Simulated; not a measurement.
# CuClO (singlet): from Hartree-Fock to the top rungs at a displaced geometry (v1), def2-SVP

The task here is to estimate one member of a computed series from the others.

Program: an electronic-structure code, Gaussian basis. Level of theory: def2-SVP, core rule «outside noble gas», up to 15 orbitals frozen. These are calculated values, not measurements.

The runs, in order: UHF; CCSD(T) on RHF; CCSD(T) on UHF; CISD; CCSDT(Q) on RHF; CASSCF and MRCISD+Q, 8 electrons in 8 orbitals; CASSCF and NEVPT2, 8 electrons in 8 orbitals.

14 further runs of the same task are left out: 6 that didn't finish, 8 set aside as unsound or not needed. Runs told in other sessions of the task aren't counted.

### The system

The geometry is a PBE0/def2-TZVP stationary point (not a proven minimum) with its atoms shifted at random (size 0.040 Å).

3 atoms, charge 0, spin multiplicity 1.

Atoms are counted from 1 here; the program's logs count them from 0.

Bond lengths: Cu1–O2 1.691 Å, Cu1–Cl3 1.996 Å. Angles: O2–Cu1–Cl3 178.5°.

The first run:

File in.yaml:

```yaml
crystal:
  periodic: [false, false, false]
  atoms:
    - {symbol: Cu, position_ang: [-0.015433, -0.009008, -0.101194]}
    - {symbol: O, position_ang: [-0.016266, -0.025151, -1.792547]}
    - {symbol: Cl, position_ang: [0.031698, 0.034159, 1.893740]}
basis:
  gaussian: {orbitals: def2-SVP}
magnetization: {spin_polarized: true, initial_magnetization: 0}
hamiltonian: {xc: hf}
output: {orbitals: {seedname: orbitals}}
```

Run with:

```console
$ dft run in.yaml --threads 1 --pin off --events-out ev --progress --plain --max-ram 2393MiB
```

Among the steps run: UHF; CCSD(T) on RHF; CCSD(T) on UHF; CISD; CCSDT(Q) on RHF; CASSCF and MRCISD+Q, 8 electrons in 8 orbitals; CASSCF and NEVPT2, 8 electrons in 8 orbitals.

One table of the session follows, with a row left open; its other results are not shown here.

```
           method  from RCCSDT(Q) (meV)
              RHF              +18861.4
             RMP2               +1058.8
             UMP2               +1403.7
             CISD               +3985.0
            RCCSD               +1371.0
            UCCSD                +430.7
         RCCSD(T)                     ?
         UCCSD(T)                -158.1
           RCCSDT                +177.5
        RCCSDT(Q)                     0
  CASSCF frontier              +13498.1
  MRCISD frontier               +1878.0
MRCISD+Q frontier                +589.0
```

Estimate the missing values for RCCSD(T).

As computed: from RCCSDT(Q) (meV): -128.5. In the column «from RCCSDT(Q) (meV)» it lies between UCCSD(T) (-158.1) and RCCSDT(Q) (0).

Not comparable, so not listed: CASSCF and NEVPT2, 8 electrons in 8 orbitals (they don't share determinant, frozen orbitals or solution with the rows shown, or repeat one).

To keep in mind: The determinant of HF (⟨S²⟩ 1.02) is far from a pure spin state, so its energy mixes those of several spin states; that is harmless only where they are near-degenerate. The determinant of CCSD(T) (⟨S²⟩ 1.01) is far from a pure spin state, so its energy mixes those of several spin states; high orders of coupled cluster remove much of that, low ones don't. Left out of the table: UHF (another determinant or state than the rows shown). The program flags RCCSD(T), UCCSD(T) as in doubt, so read those rows with care; the flags are large difference, large orbital response, other amplitudes. Warnings: restricted reference is unstable; spin contamination; coupled cluster took another determinant than the lowest; large T1 diagnostic. Restricted and unrestricted rows rest on different reference determinants; a gap between their highest levels can come from leftover correlation error, from unlike frozen cores or from another state. Warnings in the runs' records: large orbital response, passed over end.

Timing: 7 timed runs behind this (inputs of 3 atoms) took 28 s to 7.4 min of wall time each (median 86 s), on one thread of Arm Neoverse N1. For example: CCSD(T)/def2-SVP (2 runs), 93 s to 4.1 min each; CCSDT(Q)/def2-SVP, 7.4 min. Each time covers all that its run computed. The hosts were shared, and the program was a development build.
